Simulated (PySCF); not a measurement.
# CoF6 (-3): ligand-field states

Wanted: ligand-field states for CoF6 (-3).

Programs: PySCF 2.14.0, with routines of our own; each step states its level. All values are computed. Atoms count from 0.

### 1 The system as given

7 atoms, charge -3, states of the metal's open shell are computed; geometry from: model geometry, bond lengths from ionic radii.

### 2 Ligand-field states: state-averaged CASSCF in water

The job: settings as JSON, then the geometry in Å.

```
{"job": {"kind": "lf", "basis": {"metal": "x2c-TZVPall", "ligand": "x2c-SVPall"}, "nevpt": true, "solvent": "water"}, "charge": -3, "metal": "Co", "open_shell": "d6"}
Co     0.000000     0.000000     0.000000
F      1.350574    -0.779754     1.102739
F      0.000000     1.559508     1.102739
F     -1.350574    -0.779754     1.102739
F      1.350574     0.779754    -1.102739
F     -1.350574     0.779754    -1.102739
F     -0.000000    -1.559508    -1.102739
```

Method: state-averaged CASSCF of the metal d shell, SC-NEVPT2 on the averaged canonical orbitals, state-interaction spin-orbit coupling.

On the command line:

```bash
OMP_NUM_THREADS=1 python lf_run.py task.json out
```

The driver reads the jobs from task.json and runs them one after another.

Output:

```text
basis functions 132, electrons 84, active (6e, 5o)
stage 1: DIIS on the effective Fock matrix, level shift 0.30
cycle   1  E = -1980.8193283109  dE = -1.981e+03  max|g| = 4.348e+00
cycle   2  E = -1987.0637851320  dE = -6.244e+00  max|g| = 1.996e+00
cycle   3  E = -1988.5829803669  dE = -1.519e+00  max|g| = 1.018e+00
cycle   4  E = -1988.8480075673  dE = -2.650e-01  max|g| = 1.734e-01
cycle   5  E = -1988.8850208796  dE = -3.701e-02  max|g| = 1.378e-01
cycle   6  E = -1988.8825882662  dE =  2.433e-03  max|g| = 8.601e-02
cycle   7  E = -1988.8983446846  dE = -1.576e-02  max|g| = 1.684e-02
cycle   8  E = -1988.8932875021  dE =  5.057e-03  max|g| = 5.090e-02
cycle   9  E = -1988.8659043157  dE =  2.738e-02  max|g| = 1.379e-01
cycle  10  E = -1988.7452995704  dE =  1.206e-01  max|g| = 3.379e-01
cycle  11  E = -1988.3842171418  dE =  3.611e-01  max|g| = 6.736e-01
cycle  12  E = -1987.4103010611  dE =  9.739e-01  max|g| = 1.018e+00
cycle  13  E = -1986.4796684909  dE =  9.306e-01  max|g| = 1.486e+00
cycle  14  E = -1985.8455550869  dE =  6.341e-01  max|g| = 1.816e+00
cycle  15  E = -1985.3153639505  dE =  5.302e-01  max|g| = 2.038e+00
stage 2: quasi-Newton rotations from the point of smallest gradient
cycle  17  E = -1988.8988541269  dE = -5.094e-04  max|g| = 1.866e-02
cycle  18  E = -1988.8990212456  dE = -1.671e-04  max|g| = 4.027e-03
cycle  19  E = -1988.8990284115  dE = -7.166e-06  max|g| = 3.462e-04
cycle  20  E = -1988.8990286977  dE = -2.862e-07  max|g| = 1.673e-04
cycle  21  E = -1988.8990287262  dE = -2.853e-08  max|g| = 4.529e-05
cycle  22  E = -1988.8990287286  dE = -2.442e-09  max|g| = 8.238e-06
converged average energy = -1988.8990287286

 mult deg   label        CASSCF/cm-1   NEVPT2/cm-1
   5   3   5T2g                0.0           0.0
   1   1   1A1g            17171.2        6905.2
   3   3   3T1g            15322.8        9389.3
   5   2   5Eg             10386.8       14300.8
   3   3   3T2g            19852.3       15395.7
   1   3   1T1g            25868.4       19978.7
   3   3   3T1g            24489.5       22726.6
   3   3   3T2g            26869.9       24529.1
   3   3   3T1g            28947.0       26579.7
   3   2   3Eg             28873.1       28069.9
   1   3   1T2g            33599.4       30576.3
   3   3   3T2g            34046.2       32161.6
   1   2   1Eg             36904.5       34509.5
   3   1   3A2g            35249.0       34978.5
   1   3   1T2g            39641.1       35276.2
   1   1   1A1g            38328.9       36106.5
   3   2   3Eg             36569.0       37988.6
   3   3   3T1g            36591.4       38414.3
   3   3   3T2g            41793.1       40675.5
   1   3   1T1g            41949.1       40927.2
   3   1   3A1g            40700.7       42378.7
   1   1   1A2g            42477.1       42501.9
   1   3   1T2g            47250.8       44946.7
   3   3   3T1g            44574.0       46579.7
   3   2   3Eg             47607.8       47364.1
   1   3   1T2g            49305.7       47715.9
   1   2   1Eg             47694.0       48571.0
   1   1   1A2g            57509.2       53730.5
   1   2   1Eg             57243.9       53943.7
   1   1   1A1g            53637.7       54297.5
   1   3   1T1g            60338.6       57231.8
   3   3   3T1g            66458.6       60437.3
   3   1   3A2g            67382.8       61364.5
   1   3   1T2g            62561.6       62177.5
   1   3   1T2g            71753.6       64412.9
   3   3   3T2g            70402.3       65972.7
   3   3   3T1g            74050.6       69939.7
   1   3   1T1g            81167.1       76347.2
   1   2   1Eg             81337.0       77982.7
   1   1   1A1g            84219.2       79631.1
   1   2   1Eg             98757.1       87006.7
   1   3   1T2g           106092.6       97338.6
   1   1   1A1g           133039.3      119024.2

spin-orbit levels / cm-1
      0.00  x1  5T2g 1.00
      0.02  x1  5T2g 1.00
      0.04  x1  5T2g 1.00
    250.97  x2  5T2g 1.00
    273.52  x1  5T2g 1.00
    273.56  x1  5T2g 1.00
    273.58  x1  5T2g 1.00
    610.72  x1  5T2g 0.99
    658.47  x1  5T2g 0.99
    658.52  x1  5T2g 0.99
    658.59  x1  5T2g 0.99
    689.80  x2  5T2g 1.00
    689.82  x1  5T2g 1.00
   6935.22  x1  1A1g 0.89 3T1g 0.11
   9578.81  x1  3T1g 0.99
   9578.93  x1  3T1g 0.99
   9616.72  x2  3T1g 0.99
   9616.81  x1  3T1g 0.99
  10109.94  x1  3T1g 0.99
  10110.05  x2  3T1g 0.99
  10729.45  x1  3T1g 0.88 1A1g 0.11
  14693.49  x2  5Eg 0.97
  14697.86  x1  5Eg 0.98
  14697.90  x1  5Eg 0.98
  14697.93  x1  5Eg 0.98
  14698.12  x1  5Eg 0.98
  14698.15  x1  5Eg 0.98
  14698.17  x1  5Eg 0.98
  14700.37  x1  5Eg 0.98
  14708.08  x1  5Eg 0.99
```

Run time: 11 s. Hardware: 1 thread of Arm Neoverse V2, shared host; peak memory 0.33 GiB.

In short:

```
             quantity     value
spin-orbit constant ζ  557 cm⁻¹
```

Powder susceptibility:

```
T (K)  χT (cm³ K/mol)  μ(eff)
    2           3.121    5.00
    5           3.148    5.02
   10           3.193    5.05
   20           3.282    5.12
   30           3.371    5.19
   50           3.548    5.33
   75           3.750    5.48
  100           3.908    5.59
  150           4.088    5.72
  200           4.148    5.76
  250           4.147    5.76
  300           4.119    5.74
```

### 3 Ligand-field states: state-averaged CASSCF (polar angle and twist at [50, 60]°) in water

The job: settings as JSON, then the geometry in Å.

```
{"job": {"kind": "lf", "basis": {"metal": "x2c-TZVPall", "ligand": "x2c-SVPall"}, "nevpt": true, "solvent": "water", "reuse": true}, "charge": -3, "metal": "Co", "open_shell": "d6"}
Co     0.000000     0.000000     0.000000
F      1.267121    -0.731572     1.227724
F      0.000000     1.463145     1.227724
F     -1.267121    -0.731572     1.227724
F      1.267121     0.731572    -1.227724
F     -1.267121     0.731572    -1.227724
F     -0.000000    -1.463145    -1.227724
```

With the program's defaults for keys left out, this is: state-averaged CASSCF of the metal d shell, SC-NEVPT2 on the averaged canonical orbitals, state-interaction spin-orbit coupling.

Output:

```text
basis functions 132, electrons 84, active (6e, 5o)
start from the orbitals of the previous structure
stage 1: DIIS on the effective Fock matrix, level shift 0.30
cycle   1  E = -1988.3322330197  dE = -1.988e+03  max|g| = 1.263e+00
cycle   2  E = -1988.8389072603  dE = -5.067e-01  max|g| = 2.074e-01
cycle   3  E = -1988.8391770192  dE = -2.698e-04  max|g| = 1.201e-01
cycle   4  E = -1988.8747552964  dE = -3.558e-02  max|g| = 8.541e-02
cycle   5  E = -1988.7908505554  dE =  8.390e-02  max|g| = 1.744e-01
cycle   6  E = -1988.6645052000  dE =  1.263e-01  max|g| = 2.542e-01
cycle   7  E = -1988.4347147411  dE =  2.298e-01  max|g| = 4.102e-01
cycle   8  E = -1988.2488358921  dE =  1.859e-01  max|g| = 5.350e-01
cycle   9  E = -1988.0758194463  dE =  1.730e-01  max|g| = 6.320e-01
cycle  10  E = -1987.7405719877  dE =  3.352e-01  max|g| = 7.902e-01
cycle  11  E = -1987.2438301996  dE =  4.967e-01  max|g| = 9.462e-01
cycle  12  E = -1986.8601621151  dE =  3.837e-01  max|g| = 1.280e+00
cycle  13  E = -1986.6128968461  dE =  2.473e-01  max|g| = 1.471e+00
cycle  14  E = -1986.4750224145  dE =  1.379e-01  max|g| = 1.566e+00
cycle  15  E = -1986.2062381765  dE =  2.688e-01  max|g| = 1.599e+00
stage 2: quasi-Newton rotations from the point of smallest gradient
cycle  17  E = -1988.8791728051  dE = -4.418e-03  max|g| = 9.209e-02
cycle  18  E = -1988.8827181472  dE = -3.545e-03  max|g| = 4.787e-03
cycle  19  E = -1988.8827746134  dE = -5.647e-05  max|g| = 1.805e-03
cycle  20  E = -1988.8827803590  dE = -5.746e-06  max|g| = 4.773e-04
cycle  21  E = -1988.8827806223  dE = -2.633e-07  max|g| = 1.874e-04
cycle  22  E = -1988.8827806598  dE = -3.749e-08  max|g| = 2.743e-05
cycle  23  E = -1988.8827806614  dE = -1.523e-09  max|g| = 6.678e-06
converged average energy = -1988.8827806614

 mult deg   label        CASSCF/cm-1   NEVPT2/cm-1
   5   2   5Eg                 0.0           0.0
   5   1   5A1g             1329.2        1400.6
   1   1   1A1g            17689.2        7284.6
   3   2   3Eg             15705.7        9674.8
   3   1   3A2g            15914.4       10027.8
   3   1   3A1g            19446.7       14841.7
   5   2   5Eg             10951.2       14942.3
   3   2   3Eg             20729.1       16314.1
   1   2   1Eg             26231.6       20308.6
   1   1   1A2g            26534.3       20531.2
   3   1   3A2g            24570.2       22787.4
   3   2   3Eg             25074.1       23319.0
   3   2   3Eg             26730.2       24443.8
   3   1   3A1g            28091.8       25846.4
   3   1   3A2g            28911.6       26462.3
   3   2   3Eg             29710.6       27479.3
   3   2   3Eg             29459.1       28481.3
   1   1   1A1g            33444.7       29634.0
   1   2   1Eg             34229.5       31572.6
   3   2   3Eg             34161.2       32124.8
   3   1   3A1g            34970.4       33488.0
   1   2   1Eg             37311.5       34941.8
   3   1   3A2g            35700.4       35523.8
   1   2   1Eg             39967.7       35673.8
   1   1   1A1g            40235.9       36227.9
   1   1   1A1g            38767.9       36460.4
   3   2   3Eg             36611.2       38471.9
   3   2   3Eg             36988.7       38534.7
   3   1   3A2g            37842.5       39728.9
   3   1   3A1g            41290.4       39877.3
   1   1   1A2g            41849.7       40994.8
   1   2   1Eg             42532.8       41293.7
   3   2   3Eg             42843.7       42133.7
   3   1   3A1g            41192.0       42947.3
   1   1   1A2g            43278.4       43211.4
   1   2   1Eg             47513.3       45461.7
   1   1   1A1g            47781.9       45837.6
   3   2   3Eg             44686.3       46384.5
   3   2   3Eg             48059.1       47729.4
   1   1   1A1g            48702.1       47834.5
   3   1   3A2g            45315.3       47873.4
   1   2   1Eg             50234.4       48542.5
   1   2   1Eg             48174.6       48561.7
   1   1   1A2g            57197.3       53409.0
   1   2   1Eg             57657.4       54585.7
   1   1   1A1g            54333.5       55018.7
   1   2   1Eg             60133.9       57197.2
   1   1   1A2g            62118.7       59294.1
   3   2   3Eg             66468.2       60699.3
   3   1   3A2g            67028.5       61044.8
   3   1   3A2g            67539.9       61404.9
   1   2   1Eg             62397.2       61958.5
   1   1   1A1g            64138.8       63108.4
   1   1   1A1g            71900.4       64641.4
   1   2   1Eg             72524.4       65338.1
   3   2   3Eg             70675.5       66377.0
   3   1   3A1g            72285.5       68021.8
   3   1   3A2g            73650.3       69381.4
   3   2   3Eg             75353.7       71453.7
   1   2   1Eg             81227.2       76825.5

spin-orbit levels / cm-1
      0.00  x2  5Eg 0.99
    155.15  x1  5Eg 0.97
    204.86  x1  5Eg 1.00
    355.36  x1  5Eg 0.98
    355.40  x1  5Eg 0.98
    529.63  x1  5Eg 0.98
    529.83  x1  5Eg 0.98
    712.70  x1  5Eg 0.99
    715.44  x1  5Eg 0.99
   1791.86  x1  5A1g 0.97
   1796.46  x1  5A1g 0.97
   1796.63  x1  5A1g 0.97
   1806.52  x1  5A1g 0.98
   1806.54  x1  5A1g 0.98
   7290.33  x1  1A1g 0.89 3Eg 0.08
   9818.13  x1  3Eg 0.99
   9818.23  x1  3Eg 0.99
   9991.01  x1  3Eg 0.79 3A2g 0.20
   9991.04  x1  3Eg 0.79 3A2g 0.20
  10134.39  x1  3A2g 0.56 3Eg 0.43
  10411.71  x1  3Eg 0.99
  10578.15  x1  3A2g 0.79 3Eg 0.20
  10578.26  x1  3A2g 0.79 3Eg 0.20
  11114.68  x1  3Eg 0.47 3A2g 0.41 1A1g 0.11
  15115.39  x1  3A1g 0.78 5Eg 0.19
  15174.49  x1  3A1g 0.75 5Eg 0.23
  15174.51  x1  3A1g 0.75 5Eg 0.23
  15225.27  x1  5Eg 0.98
  15230.86  x1  5Eg 0.94 3A1g 0.04
  15268.76  x1  5Eg 0.98
```

Wall time 7.7 s (1 thread of Arm Neoverse V2, shared host); peak memory 0.33 GiB.

In short:

```
             quantity     value
spin-orbit constant ζ  556 cm⁻¹
```

Powder susceptibility:

```
T (K)  χT (cm³ K/mol)  μ(eff)
    2           3.501    5.29
   20           3.661    5.41
  100           4.141    5.75
  300           4.130    5.75
```

### 4 Ligand-field states: state-averaged CASSCF (polar angle and twist at [59, 60]°) in water

The job: settings as JSON, then the geometry in Å.

```
{"job": {"kind": "lf", "basis": {"metal": "x2c-TZVPall", "ligand": "x2c-SVPall"}, "nevpt": true, "solvent": "water", "reuse": true}, "charge": -3, "metal": "Co", "open_shell": "d6"}
Co     0.000000     0.000000     0.000000
F      1.417848    -0.818595     0.983723
F      0.000000     1.637190     0.983723
F     -1.417848    -0.818595     0.983723
F      1.417848     0.818595    -0.983723
F     -1.417848     0.818595    -0.983723
F     -0.000000    -1.637190    -0.983723
```

Method: state-averaged CASSCF of the metal d shell, SC-NEVPT2 on the averaged canonical orbitals, state-interaction spin-orbit coupling.

Output:

```text
basis functions 132, electrons 84, active (6e, 5o)
start from the orbitals of the previous structure
stage 1: DIIS on the effective Fock matrix, level shift 0.30
cycle   1  E = -1987.1788086248  dE = -1.987e+03  max|g| = 2.038e+00
cycle   2  E = -1988.7371927934  dE = -1.558e+00  max|g| = 3.625e-01
cycle   3  E = -1988.7334955766  dE =  3.697e-03  max|g| = 2.614e-01
cycle   4  E = -1988.8356532090  dE = -1.022e-01  max|g| = 1.293e-01
cycle   5  E = -1988.8437153422  dE = -8.062e-03  max|g| = 1.089e-01
cycle   6  E = -1988.8510896256  dE = -7.374e-03  max|g| = 9.355e-02
cycle   7  E = -1988.8711832556  dE = -2.009e-02  max|g| = 6.064e-02
cycle   8  E = -1988.8786231557  dE = -7.440e-03  max|g| = 4.245e-02
cycle   9  E = -1988.8652836231  dE =  1.334e-02  max|g| = 8.342e-02
cycle  10  E = -1988.8395186869  dE =  2.576e-02  max|g| = 1.247e-01
cycle  11  E = -1988.7817266652  dE =  5.779e-02  max|g| = 1.991e-01
cycle  12  E = -1988.6711198959  dE =  1.106e-01  max|g| = 2.780e-01
cycle  13  E = -1988.2233410445  dE =  4.478e-01  max|g| = 5.320e-01
cycle  14  E = -1987.6065955048  dE =  6.167e-01  max|g| = 8.794e-01
cycle  15  E = -1987.0362201133  dE =  5.704e-01  max|g| = 1.227e+00
stage 2: quasi-Newton rotations from the point of smallest gradient
cycle  17  E = -1988.8862985012  dE = -7.675e-03  max|g| = 4.308e-02
cycle  18  E = -1988.8871387004  dE = -8.402e-04  max|g| = 1.817e-02
cycle  19  E = -1988.8873273271  dE = -1.886e-04  max|g| = 1.128e-03
cycle  20  E = -1988.8873296543  dE = -2.327e-06  max|g| = 3.481e-04
cycle  21  E = -1988.8873298909  dE = -2.366e-07  max|g| = 6.725e-05
cycle  22  E = -1988.8873298978  dE = -6.874e-09  max|g| = 2.078e-05
cycle  23  E = -1988.8873298983  dE = -5.139e-10  max|g| = 4.419e-06
converged average energy = -1988.8873298983

 mult deg   label        CASSCF/cm-1   NEVPT2/cm-1
   5   1   5A1g                0.0           0.0
   5   2   5Eg               983.6        1061.8
   1   1   1A1g            17917.3        7584.1
   3   1   3A2g            15913.7        9903.8
   3   2   3Eg             16038.7       10135.8
   5   2   5Eg             11168.9       15169.3
   3   2   3Eg             20067.1       15568.4
   3   1   3A1g            21467.8       17130.2
   1   1   1A2g            26395.6       20549.8
   1   2   1Eg             26648.2       20718.1
   3   2   3Eg             24985.6       23234.5
   3   1   3A2g            25455.2       23757.0
   3   1   3A1g            26644.6       24224.8
   3   2   3Eg             27729.9       25660.1
   3   2   3Eg             29408.9       27327.9
   3   1   3A2g            30031.8       27772.7
   3   2   3Eg             29765.0       28535.8
   1   2   1Eg             33972.0       30600.0
   3   1   3A1g            34213.2       32189.9
   1   1   1A1g            34665.1       32353.4
   3   2   3Eg             34911.6       33122.3
   1   2   1Eg             37549.8       35206.1
   1   1   1A1g            40240.6       35732.4
   3   1   3A2g            35932.6       35798.9
   1   2   1Eg             40319.0       36298.0
   1   1   1A1g            38998.3       36840.3
   3   1   3A2g            36609.8       38488.4
   3   2   3Eg             37015.9       38612.1
   3   2   3Eg             37708.8       39524.0
   3   2   3Eg             42186.8       41164.1
   1   2   1Eg             42461.9       41206.7
   1   1   1A2g            42327.5       41705.2
   3   1   3A1g            43460.9       42633.3
   3   1   3A1g            41402.7       43178.7
   1   1   1A2g            43802.2       43630.3
   1   1   1A1g            47522.5       44707.8
   3   1   3A2g            44695.0       46311.1
   1   2   1Eg             47909.5       46811.0
   3   2   3Eg             45285.4       47555.3
   3   2   3Eg             48283.7       47996.0
   1   2   1Eg             48418.9       48193.0
   1   2   1Eg             49576.8       48606.5
   1   1   1A1g            50606.4       48802.2
   1   1   1A2g            57181.1       53336.9
   1   2   1Eg             57884.7       54811.6
   1   1   1A1g            54703.9       55200.9
   1   1   1A2g            61240.7       58105.0
   1   2   1Eg             61048.2       58132.3
   3   1   3A2g            66651.2       60897.1
   3   2   3Eg             67182.2       61279.2
   3   1   3A2g            67867.9       61840.8
   1   1   1A1g            61980.4       62299.5
   1   2   1Eg             63802.4       62892.3
   1   2   1Eg             72329.4       65071.0
   3   1   3A1g            69833.0       65410.9
   1   1   1A1g            72983.6       65945.1
   3   2   3Eg             72087.1       67918.3
   3   2   3Eg             74104.3       69875.8
   3   1   3A2g            76568.6       72896.0
   1   1   1A2g            81722.4       77051.7

spin-orbit levels / cm-1
      0.00  x1  5A1g 0.90 5Eg 0.10
     27.32  x1  5A1g 0.91 5Eg 0.09
     27.41  x1  5A1g 0.91 5Eg 0.09
    115.57  x2  5A1g 0.96 5Eg 0.04
   1053.68  x1  5Eg 0.97
   1053.70  x1  5Eg 0.97
   1121.33  x1  5Eg 1.00
   1226.62  x1  5Eg 0.90 5A1g 0.09
   1278.57  x1  5Eg 0.93 5A1g 0.06
   1278.71  x1  5Eg 0.93 5A1g 0.06
   1337.25  x1  5Eg 0.96 5A1g 0.04
   1337.50  x1  5Eg 0.96 5A1g 0.04
   1368.03  x1  5Eg 0.99
   1373.15  x1  5Eg 0.99
   7356.20  x1  1A1g 0.89 3Eg 0.07 3A2g 0.04
   9909.56  x1  3A2g 0.71 3Eg 0.29
   9918.72  x1  3A2g 0.68 3Eg 0.31
   9918.87  x1  3A2g 0.68 3Eg 0.32
  10127.32  x1  3Eg 0.99
  10127.40  x1  3Eg 0.99
  10524.49  x1  3Eg 0.68 3A2g 0.31
  10524.58  x1  3Eg 0.68 3A2g 0.31
  10559.60  x1  3Eg 0.99
  11145.05  x1  3Eg 0.63 3A2g 0.24 1A1g 0.11
  15213.67  x2  5Eg 0.98
  15256.28  x1  5Eg 0.96 3Eg 0.03
  15257.94  x1  5Eg 0.97
  15282.05  x2  5Eg 0.89 3Eg 0.10
  15319.28  x1  5Eg 0.86 3Eg 0.14
  15319.31  x1  5Eg 0.86 3Eg 0.14
```

Run time: 7.7 s. Hardware: 1 thread of Arm Neoverse V2, shared host; peak memory 0.32 GiB.

In short:

```
             quantity     value
spin-orbit constant ζ  557 cm⁻¹
```

Powder susceptibility:

```
T (K)  χT (cm³ K/mol)  μ(eff)
    2           0.399    1.78
   20           2.881    4.80
  100           3.669    5.42
  300           3.767    5.49
```

[end of part 1 of 3]
